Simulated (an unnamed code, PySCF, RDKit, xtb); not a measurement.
# Solving C2H6OZn, step by step, part 2 of 2

Task: start from the formula C2H6OZn, draw up candidate structures, narrow them down in stages, and characterise the one that lies lowest at 298.15 K.

xtb, the unnamed code and PySCF; isolated molecules. Earlier steps stand in the parts before.

### Step 11. c984a at MP2/def2-TZVPP

input.yaml

```yaml
crystal:
  periodic: [false, false, false]
  atoms:
    - {symbol: C, position_ang: [-0.443061, 0.525011, -0.862303]}
    - {symbol: C, position_ang: [0.999317, 0.660388, -1.394463]}
    - {symbol: O, position_ang: [2.509938, 4.090934, -1.186652]}
    - {symbol: Zn, position_ang: [1.795018, 2.437495, -1.200067]}
    - {symbol: H, position_ang: [-1.143101, 1.217090, -1.374397]}
    - {symbol: H, position_ang: [-0.839891, -0.503615, -1.009567]}
    - {symbol: H, position_ang: [-0.509102, 0.742860, 0.223908]}
    - {symbol: H, position_ang: [1.671591, -0.064952, -0.887696]}
    - {symbol: H, position_ang: [1.040632, 0.406385, -2.475912]}
    - {symbol: H, position_ang: [2.804888, 4.362026, -0.295212]}
basis:
  gaussian: {orbitals: def2-TZVPP}
correlation: {method: mp2, frozen_orbitals: {H: 0, O: 1, C: 1, Zn: 5}}
```

Started as:

```sh
$ dft run input.yaml --threads 2 --pin off --max-ram 4350MiB --events-out events.jsonl --progress --plain --runs-dir runs
```

Standard output (excerpt; [...] marks lines left out):

```text
Warning: RAYON_NUM_THREADS=2 ignored (pool sized by the plan → 2); use --threads N
Functional definition: HF
  name "HF"
[...]
1487 factors; integrals over basis functions are off by at most 1.1e-3 eV
[...]
mean field -52571.25815105 eV, -1931.9581029725 hartree, gradient 2.9e-6 eV, S^2 0.000000; 0 other end points of the search recorded, 0 dependent functions left out
8 core orbitals not correlated: weight in the atoms' cores, before any rotation towards them, 1.000 or more for the frozen orbitals, at most 0.000 for the correlated occupied ones
reference -52571.25815105 eV, -1931.9581029725 hartree; 20, 20 occupied and 213, 213 virtual orbitals, 1487 factors
second order -39.47215073 eV of doubles, -0.00000000 eV of singles
Total energy: -52610.73030178 eV, -1933.4086777566 hartree
```

Run time: 5.7 s. Hardware: 2 threads of Arm Neoverse V2, shared host.

### Step 12. c183a at CCSD(T)/def2-SVP

input.yaml

```yaml
crystal:
  periodic: [false, false, false]
  atoms:
    - {symbol: C, position_ang: [-0.014904, 0.897414, -0.397235]}
    - {symbol: C, position_ang: [1.247005, 0.535827, -1.195601]}
    - {symbol: O, position_ang: [2.086514, 1.641382, -1.453072]}
    - {symbol: Zn, position_ang: [1.546915, 3.307876, -1.848819]}
    - {symbol: H, position_ang: [-0.629527, 0.003858, -0.158525]}
    - {symbol: H, position_ang: [-0.656123, 1.598414, -0.978014]}
    - {symbol: H, position_ang: [0.262092, 1.395168, 0.555197]}
    - {symbol: H, position_ang: [1.833892, -0.218806, -0.618642]}
    - {symbol: H, position_ang: [0.942780, 0.025722, -2.145137]}
    - {symbol: H, position_ang: [1.277173, 4.765651, -2.187130]}
basis:
  gaussian: {orbitals: def2-SVP}
correlation: {method: ccsd_t, frozen_orbitals: {H: 0, O: 1, C: 1, Zn: 5}}
```

Started as:

```sh
$ dft run input.yaml --threads 2 --pin off --max-ram 4350MiB --events-out events.jsonl --progress --plain --runs-dir runs
```

Standard output (excerpt; [...] marks lines left out):

```text
Warning: RAYON_NUM_THREADS=2 ignored (pool sized by the plan → 2); use --threads N
[... 2 set-up lines as earlier in the session ...]
[...]
1032 factors; integrals over basis functions are off by at most 9.9e-4 eV
[...]
mean field -52559.36374327 eV, -1931.5209915487 hartree, gradient 2.1e-6 eV, S^2 0.000000; 0 other end points of the search recorded, 0 dependent functions left out
8 core orbitals not correlated: weight in the atoms' cores, before any rotation towards them, 1.000 or more for the frozen orbitals, at most 0.000 for the correlated occupied ones
reference -52559.36374327 eV, -1931.5209915487 hartree; 20, 20 occupied and 75, 75 virtual orbitals, 1032 factors
second order -23.18698213 eV of doubles, -0.00000000 eV of singles
cycle   1  -22.62736113 eV  change    5.6e-1 eV  update   1.3e-1
[...]
cycle   9  -23.48224967 eV  change   -2.5e-5 eV  update   4.7e-5
perturbative correction -0.66359306 eV, -0.0243865953 hartree
Total energy: -52583.50958600 eV, -1932.4083349025 hartree
```

Wall time 14 s (2 threads of Arm Neoverse V2, shared host).

### Step 13. The ranking

Energies in kcal/mol from c984a; G adds the thermal terms to the CCSD(T)/def2-SVP + MP2/def2-TZVPP - MP2/def2-SVP energy. The columns left of the relaxed level are at the tight-binding geometries.

| label | SMILES | spin | GFN2-xTB | HF/STO-3G | r2SCAN-D4/def2-SVP | BLYP-D3(BJ)/def2-SVP | HF/def2-SVP | MP2/def2-SVP | CCSD(T)/def2-SVP + MP2/def2-TZVPP - MP2/def2-SVP | G | share at equilibrium | T1 |
| --- | --- | --- | --- | --- | --- | --- | --- | --- | --- | --- | --- | --- |
| c984a | C[CH2][Zn][OH] | singlet | 0.0 | 0.0 | 0.0 | 0.0 | 0.0 | 0.0 | 0.0 | 0.0 | 100.0 % | 0.013 |
| c183a | CC[O][ZnH] | singlet | -18.2 | 0.1 | 7.3 | 7.0 | 4.5 | 10.5 | 14.1 | 14.1 | < 0.1 % | 0.013 |
| c806a | OC[CH2][ZnH] | singlet | -3.3 | 78.2 | 15.7 | 22.1 | 20.0 | 23.3 | 27.2 | 26.9 | < 0.1 % | 0.011 |

Lowest found: c984a, `C[CH2][Zn][OH]`, a singlet of point group C1. Bond lengths: C1–C2 1.543 Å, C2–Zn4 1.957 Å, O3–Zn4 1.801 Å, C1–H5 1.110 Å, C1–H6 1.112 Å, C1–H7 1.110 Å, C2–H8 1.111 Å, C2–H9 1.112 Å, O3–H10 0.977 Å. Some angles: C1–C2–Zn4 115.2°, C2–Zn4–O3 174.7°, C1–C2–H8 110.5°, C1–C2–H9 110.5°, Zn4–C2–H8 107.5°, Zn4–C2–H9 106.8°, C2–C1–H5 112.1°, C2–C1–H6 111.6°, C2–C1–H7 112.1°, Zn4–O3–H10 112.4°.

```xyz
10

C    -0.4431    0.5250   -0.8623
C     0.9993    0.6604   -1.3945
O     2.5099    4.0909   -1.1867
Zn    1.7950    2.4375   -1.2001
H    -1.1431    1.2171   -1.3744
H    -0.8399   -0.5036   -1.0096
H    -0.5091    0.7429    0.2239
H     1.6716   -0.0650   -0.8877
H     1.0406    0.4064   -2.4759
H     2.8049    4.3620   -0.2952
```

### Step 14. Density, orbitals and dipole (PBE0/def2-TZVPD)

input.yaml

```yaml
crystal:
  periodic: [false, false, false]
  atoms:
    - {symbol: C, position_ang: [-0.443061, 0.525011, -0.862303]}
    - {symbol: C, position_ang: [0.999317, 0.660388, -1.394463]}
    - {symbol: O, position_ang: [2.509938, 4.090934, -1.186652]}
    - {symbol: Zn, position_ang: [1.795018, 2.437495, -1.200067]}
    - {symbol: H, position_ang: [-1.143101, 1.217090, -1.374397]}
    - {symbol: H, position_ang: [-0.839891, -0.503615, -1.009567]}
    - {symbol: H, position_ang: [-0.509102, 0.742860, 0.223908]}
    - {symbol: H, position_ang: [1.671591, -0.064952, -0.887696]}
    - {symbol: H, position_ang: [1.040632, 0.406385, -2.475912]}
    - {symbol: H, position_ang: [2.804888, 4.362026, -0.295212]}
basis:
  gaussian: {orbitals: def2-TZVPD}
total_charge: 0
hamiltonian: {xc: pbe0}
output: {forces: true, orbitals: {seedname: orbitals}}
```

Started as:

```sh
$ dft run input.yaml --threads 2 --pin off --max-ram 4350MiB --events-out events.jsonl --progress --plain --runs-dir runs
```

Standard output (excerpt; [...] marks lines left out):

```text
Warning: RAYON_NUM_THREADS=2 ignored (pool sized by the plan → 2); use --threads N
Functional definition: PBE0
  name "PBE0"
[...]
1375 factors; their error is unknown
[...]
mean field -52629.25241858 eV, -1934.0893529942 hartree, gradient 3.9e-5 eV, S^2 0.000000; 0 other end points of the search recorded, 0 dependent functions left out
[...]
reference -52629.25246053 eV, -1934.0893545357 hartree; 28, 28 occupied and 191, 191 virtual orbitals, 1375 factors
[...]
Atom 5 at    -0.839891    -0.503615    -1.009567 Å, force     0.220817     0.497692     0.058990 eV/Å
Atom 6 at    -0.509102     0.742860     0.223908 Å, force     0.051772    -0.101544    -0.531092 eV/Å
Atom 7 at     1.671591    -0.064952    -0.887696 Å, force    -0.345566     0.330163    -0.235109 eV/Å
Atom 8 at     1.040632     0.406385    -2.475912 Å, force    -0.041054     0.112347     0.517349 eV/Å
Atom 9 at     2.804888     4.362026    -0.295212 Å, force    -0.226206    -0.143762    -0.828778 eV/Å
Dipole moment:    -0.092179    -0.338660     0.243891 e Å
```

It took 8.1 s on 2 threads of Arm Neoverse V2, shared host; peak memory 0.57 GiB.

### Step 15. Frequencies after a tight-binding relaxation (GFN2-xTB)

start.xyz

```xyz
10
c984a
C     -0.443061     0.525011    -0.862303
C      0.999317     0.660388    -1.394463
O      2.509938     4.090934    -1.186652
Zn     1.795018     2.437495    -1.200067
H     -1.143101     1.217090    -1.374397
H     -0.839891    -0.503615    -1.009567
H     -0.509102     0.742860     0.223908
H      1.671591    -0.064952    -0.887696
H      1.040632     0.406385    -2.475912
H      2.804888     4.362026    -0.295212
```

Started as:

```sh
$ xtb start.xyz --gfn 2 --ohess tight
```

Standard output (excerpt; [...] marks lines left out):

```text
[...]
         ::                     SUMMARY                     ::
         :::::::::::::::::::::::::::::::::::::::::::::::::::::
         :: total energy             -11.925756579096 Eh    ::
         :: gradient norm              0.000215440377 Eh/a0 ::
         :: HOMO-LUMO gap              4.068180199587 eV    ::
         ::.................................................::
         :: SCC energy               -12.049398220445 Eh    ::
         :: -> isotropic ES            0.084442237278 Eh    ::
         :: -> anisotropic ES          0.001095522840 Eh    ::
         :: -> anisotropic XC          0.004132365782 Eh    ::
         :: -> dispersion             -0.004102634002 Eh    ::
         :: repulsion energy           0.123641641349 Eh    ::
         :: add. restraining           0.000000000000 Eh    ::
         :: total charge              -0.000000000000 e     ::
         :::::::::::::::::::::::::::::::::::::::::::::::::::::
[...]
          | TOTAL ENERGY              -11.925756579092 Eh   |
          | TOTAL ENTHALPY            -11.842755416251 Eh   |
          | TOTAL FREE ENERGY         -11.882181651456 Eh   |
          | GRADIENT NORM               0.000215251809 Eh/α |
[...]
```

### Step 16. Electronic excitations (TD-CAM-B3LYP/def2-SVPD)

An in-house driver calls PySCF's response routines at TD-CAM-B3LYP/def2-SVPD; it has no typed input.

Standard output:

```text
coarse grid: 37816 points
cycle   1  E = -1933.9815006839  dE = -2.327e-01  |g| = 9.345e-01  |ddm| = 3.714e+00
cycle   2  E = -1933.6687745719  dE =  3.127e-01  |g| = 1.600e+00  |ddm| = 2.308e+00
cycle   3  E = -1934.1390948869  dE = -4.703e-01  |g| = 1.415e-01  |ddm| = 1.317e+00
cycle   4  E = -1934.1421747345  dE = -3.080e-03  |g| = 8.379e-02  |ddm| = 2.576e-01
cycle   5  E = -1934.1432476903  dE = -1.073e-03  |g| = 1.051e-02  |ddm| = 1.047e-01
cycle   6  E = -1934.1432723237  dE = -2.463e-05  |g| = 4.422e-03  |ddm| = 1.913e-02
cycle   7  E = -1934.1432778540  dE = -5.530e-06  |g| = 9.679e-04  |ddm| = 8.840e-03
final grid: 78896 points
cycle   8  E = -1934.1432588625  dE = -2.214e-07  |g| = 7.834e-04  |ddm| = 2.996e-03
cycle   9  E = -1934.1432588455  dE =  1.704e-08  |g| = 8.901e-04  |ddm| = 2.246e-03
cycle  10  E = -1934.1432590446  dE = -1.992e-07  |g| = 9.668e-05  |ddm| = 1.040e-03
cycle  11  E = -1934.1432590465  dE = -1.895e-09  |g| = 4.234e-05  |ddm| = 1.233e-04
cycle  12  E = -1934.1432590472  dE = -6.985e-10  |g| = 1.132e-05  |ddm| = 1.100e-04
converged SCF energy = -1934.1432590472

Static polarisability (au): isotropic 54.731, principal 45.484 48.405 70.305

Singlet excitations
state   eV       nm        f      main configurations
  1   6.0386    205.3   0.03233   H-1->L 0.93
  2   6.2436    198.6   0.15660   H->L 0.86
  3   6.6295    187.0   0.03264   H->L+1 0.68, H->L+2 0.27
  4   6.6940    185.2   0.09085   H->L+2 0.67, H->L+1 0.25
  5   6.9772    177.7   0.00734   H-1->L+2 0.83, H-1->L+1 0.11
  6   7.0733    175.3   0.03540   H-2->L 0.55, H-1->L+1 0.21, H->L+3 0.09
  7   7.5261    164.7   0.09064   H-1->L+1 0.49, H-2->L 0.14, H-2->L+2 0.10
  8   7.9139    156.7   0.02943   H->L+3 0.69, H-2->L 0.14

Triplet excitations (Tamm-Dancoff, eV): 5.3647 5.6515 6.2294
```

The roots found:

| excited state | energy (eV) | strength |
| --- | --- | --- |
| 1 | 6.039 | 0.0323 |
| 2 | 6.244 | 0.1566 |
| 3 | 6.630 | 0.0326 |
| 4 | 6.694 | 0.0909 |
| 5 | 6.977 | 0.0073 |
| 6 | 7.073 | 0.0354 |
| 7 | 7.526 | 0.0906 |
| 8 | 7.914 | 0.0294 |

### Step 17. NMR shieldings (GIAO PBE0/pcSseg-1)

An in-house driver calls PySCF's response routines at GIAO PBE0/pcSseg-1; it has no typed input.

Standard output:

```text
coarse grid: 37816 points
cycle   1  E = -1933.5941980239  dE = -2.568e-01  |g| = 1.303e+00  |ddm| = 2.791e+00
cycle   2  E = -1932.9299111883  dE =  6.643e-01  |g| = 2.565e+00  |ddm| = 2.007e+00
cycle   3  E = -1933.7981735108  dE = -8.683e-01  |g| = 1.965e-01  |ddm| = 1.485e+00
cycle   4  E = -1933.8032730084  dE = -5.099e-03  |g| = 1.580e-01  |ddm| = 2.614e-01
cycle   5  E = -1933.8081616441  dE = -4.889e-03  |g| = 2.836e-02  |ddm| = 9.672e-02
cycle   6  E = -1933.8082537230  dE = -9.208e-05  |g| = 1.089e-02  |ddm| = 1.881e-02
cycle   7  E = -1933.8082716369  dE = -1.791e-05  |g| = 1.649e-03  |ddm| = 6.405e-03
cycle   8  E = -1933.8082721170  dE = -4.800e-07  |g| = 4.854e-04  |ddm| = 1.509e-03
final grid: 78896 points
cycle   9  E = -1933.8082660490  dE =  9.126e-09  |g| = 5.816e-04  |ddm| = 9.338e-04
cycle  10  E = -1933.8082660116  dE =  3.738e-08  |g| = 7.075e-04  |ddm| = 8.331e-04
cycle  11  E = -1933.8082661288  dE = -1.171e-07  |g| = 5.614e-05  |ddm| = 4.685e-04
cycle  12  E = -1933.8082661292  dE = -4.716e-10  |g| = 7.574e-06  |ddm| = 3.103e-05
converged SCF energy = -1933.8082661292

GIAO shielding tensors (ppm)
atom      isotropic    diamagn.    paramagn.     s11        s22        s33       span
  0 C      169.362     246.757     -77.395    161.276    162.648    184.162     22.886
  1 C      182.496     245.602     -63.106    174.746    176.204    196.540     21.794
  2 O      327.856     386.891     -59.035    297.461    321.438    364.669     67.208
  3 Zn    1639.182    2521.067    -881.885   1196.050   1231.983   2489.512   1293.461
  4 H       29.775      29.233       0.542     24.931     28.368     36.026     11.096
  5 H       29.558      29.990      -0.432     24.353     26.970     37.352     12.999
  6 H       29.854      30.881      -1.027     25.071     28.428     36.062     10.991
  7 H       30.447      29.670       0.777     25.062     28.895     37.384     12.322
  8 H       30.371      27.839       2.532     25.014     28.792     37.306     12.292
  9 H       30.850      30.457       0.393     22.329     24.999     45.222     22.893
```

Isotropic shieldings, averaged over atoms that the bond graph makes equivalent (absolute, not shifts):

| atoms | shielding (ppm) |
| --- | --- |
| C1 | 169.4 |
| C2 | 182.5 |
| O3 | 327.9 |
| Zn4 | 1639.2 |
| H5, H6, H7 | 29.73 |
| H8, H9 | 30.41 |
| H10 | 30.85 |

### Step 18. The cation at the same geometry (PBE0/def2-TZVPD)

input.yaml

```yaml
crystal:
  periodic: [false, false, false]
  atoms:
    - symbol: C
      position_ang: [-0.443061, 0.525011, -0.862303]
    - symbol: C
      position_ang: [0.999317, 0.660388, -1.394463]
    - symbol: O
      position_ang: [2.509938, 4.090934, -1.186652]
    - symbol: Zn
      position_ang: [1.795018, 2.437495, -1.200067]
    - symbol: H
      position_ang: [-1.143101, 1.217090, -1.374397]
    - symbol: H
      position_ang: [-0.839891, -0.503615, -1.009567]
    - symbol: H
      position_ang: [-0.509102, 0.742860, 0.223908]
    - symbol: H
      position_ang: [1.671591, -0.064952, -0.887696]
    - symbol: H
      position_ang: [1.040632, 0.406385, -2.475912]
    - symbol: H
      position_ang: [2.804888, 4.362026, -0.295212]
basis:
  gaussian:
    orbitals: def2-TZVPD
hamiltonian:
  xc: pbe0
total_charge: 1
magnetization:
  spin_polarized: true
  initial_magnetization: 1
```

Started as:

```sh
$ dft run input.yaml --threads 2 --pin off --max-ram 4350MiB --events-out events.jsonl --progress --plain --runs-dir runs
```

Standard output (excerpt; [...] marks lines left out):

```text
Warning: RAYON_NUM_THREADS=2 ignored (pool sized by the plan → 2); use --threads N
[... 2 set-up lines as earlier in the session ...]
[...]
1375 factors; their error is unknown
[...]
mean field -52619.58780576 eV, -1933.7341850242 hartree, gradient 4.0e-6 eV, S^2 0.765870; 2 other end points of the search recorded, 0 dependent functions left out
reference -52619.58784505 eV, -1933.7341864678 hartree; 28, 27 occupied and 191, 192 virtual orbitals, 1375 factors
Total energy: -52619.58784505 eV, -1933.7341864678 hartree
```

Run time: 30 s. Hardware: 2 threads of Arm Neoverse V2, shared host; peak memory 1.1 GiB.

Difference from the parent: 9.66 eV.

### Step 19. The anion at the same geometry (PBE0/def2-TZVPD)

input.yaml

```yaml
crystal:
  periodic: [false, false, false]
  atoms:
    - {symbol: C, position_ang: [-0.443061, 0.525011, -0.862303]}
    - {symbol: C, position_ang: [0.999317, 0.660388, -1.394463]}
    - {symbol: O, position_ang: [2.509938, 4.090934, -1.186652]}
    - {symbol: Zn, position_ang: [1.795018, 2.437495, -1.200067]}
    - {symbol: H, position_ang: [-1.143101, 1.217090, -1.374397]}
    - {symbol: H, position_ang: [-0.839891, -0.503615, -1.009567]}
    - {symbol: H, position_ang: [-0.509102, 0.742860, 0.223908]}
    - {symbol: H, position_ang: [1.671591, -0.064952, -0.887696]}
    - {symbol: H, position_ang: [1.040632, 0.406385, -2.475912]}
    - {symbol: H, position_ang: [2.804888, 4.362026, -0.295212]}
basis:
  gaussian: {orbitals: def2-TZVPD}
total_charge: -1
magnetization: {spin_polarized: true, initial_magnetization: 1}
hamiltonian: {xc: {name: PBE0}}
scf: {lower_state_search: off}
```

Started as:

```sh
$ dft run input.yaml --threads 2 --pin off --max-ram 4350MiB --events-out events.jsonl --progress --plain --runs-dir runs
```

Standard output (excerpt; [...] marks lines left out):

```text
Warning: RAYON_NUM_THREADS=2 ignored (pool sized by the plan → 2); use --threads N
[... 2 set-up lines as earlier in the session ...]
[...]
1375 factors; their error is unknown
[...]
mean field -52628.74907926 eV, -1934.0708556155 hartree, gradient 4.8e-6 eV, S^2 0.750290; 0 other end points of the search recorded, 0 dependent functions left out
reference -52628.74912500 eV, -1934.0708572963 hartree; 29, 28 occupied and 190, 191 virtual orbitals, 1375 factors
Total energy: -52628.74912500 eV, -1934.0708572963 hartree
Checks for a lower state left out: stability, starts, cluster_reference, orbital_swaps, neighbouring_geometries, increment
```

It took 12 s on 2 threads of Arm Neoverse V2, shared host; peak memory 0.66 GiB.

Parent less the species with the added electron: -0.50 eV. The extra electron isn't bound at this geometry, so the number measures the basis, not the molecule.

### Step 20. The triplet at the same geometry (PBE0/def2-TZVPD)

Edit input.yaml of step 19 so:

```diff
@@ -14,6 +14,8 @@
 basis:
-  gaussian: {orbitals: def2-TZVPD}
-total_charge: -1
-magnetization: {spin_polarized: true, initial_magnetization: 1}
-hamiltonian: {xc: {name: PBE0}}
-scf: {lower_state_search: off}
+  gaussian:
+    orbitals: def2-TZVPD
+magnetization:
+  spin_polarized: true
+  initial_magnetization: 2
+hamiltonian:
+  xc: {name: PBE0}
```

Started as:

```sh
$ dft run input.yaml --threads 2 --pin off --max-ram 4350MiB --events-out events.jsonl --progress --plain --runs-dir runs
```

Standard output (excerpt; [...] marks lines left out):

```text
Warning: RAYON_NUM_THREADS=2 ignored (pool sized by the plan → 2); use --threads N
[... 2 set-up lines as earlier in the session ...]
[...]
1375 factors; their error is unknown
[...]
mean field -52624.00274533 eV, -1933.8964310608 hartree, gradient 2.8e-6 eV, S^2 2.008036; 6 other end points of the search recorded, 0 dependent functions left out
reference -52624.00279738 eV, -1933.8964329735 hartree; 29, 27 occupied and 190, 192 virtual orbitals, 1375 factors
Total energy: -52624.00279738 eV, -1933.8964329735 hartree
```

It took 41 s on 2 threads of Arm Neoverse V2, shared host; peak memory 1.1 GiB.

It lies 5.25 eV above the singlet.

### Step 21. What came out

This closing draws on all 2 parts.

| quantity | value |
| --- | --- |
| lowest structure found | C[CH2][Zn][OH], singlet, C1 |
| next finalist | CC[O][ZnH], singlet, 14.1 kcal/mol higher in G |
| share at equilibrium, among the finalists | 100.0 % |
| funnel | 34 starts, 23 minima at GFN2-xTB, 12 screening runs, 3 rescued, 4 relaxed, 3 ranked |
| harmonic wavenumbers, lowest and highest (BLYP-D3(BJ)/def2-SVP) | 40 and 3672 cm⁻¹ |
| rotational constants, same geometry | 0.7947, 0.075, 0.07081 cm⁻¹ |
| dipole moment (PBE0/def2-TZVPD) | 2.05 D |
| HOMO energy (PBE0/def2-TZVPD) | -7.62 eV |
| LUMO energy (PBE0/def2-TZVPD) | -0.62 eV |
| HOMO–LUMO gap (PBE0/def2-TZVPD) | 7.00 eV |
| lowest excitation (TD-CAM-B3LYP/def2-SVPD) | 6.04 eV (f = 0.032) |
| strongest of the states computed, same level | 6.24 eV (f = 0.157) |
| lowest triplet excitation, same level, Tamm-Dancoff | 5.36 eV |
| vertical ionisation energy | 9.66 eV |
| vertical electron affinity | -0.50 eV (unbound: the value depends on the basis) |
| vertical triplet less singlet | +5.25 eV |

`C[CH2][Zn][OH]` comes out lowest. The margin of 14.1 kcal/mol over the next finalist is beyond the usual error of the last level; it says nothing of structures that weren't ranked. HF/STO-3G, r2SCAN-D4/def2-SVP, BLYP-D3(BJ)/def2-SVP, HF/def2-SVP and MP2/def2-SVP already put its bonding pattern lowest among the structures in one piece; GFN2-xTB favours the singlet CC[O][ZnH]. The search is not exhaustive (a finite list of starts, one conformer a finalist), so a lower isomer can't be ruled out. Patterns outside the rules of the enumeration were met only by chance. The lowest isomer need not be the one that is made and kept in a bottle, which depends on barriers.
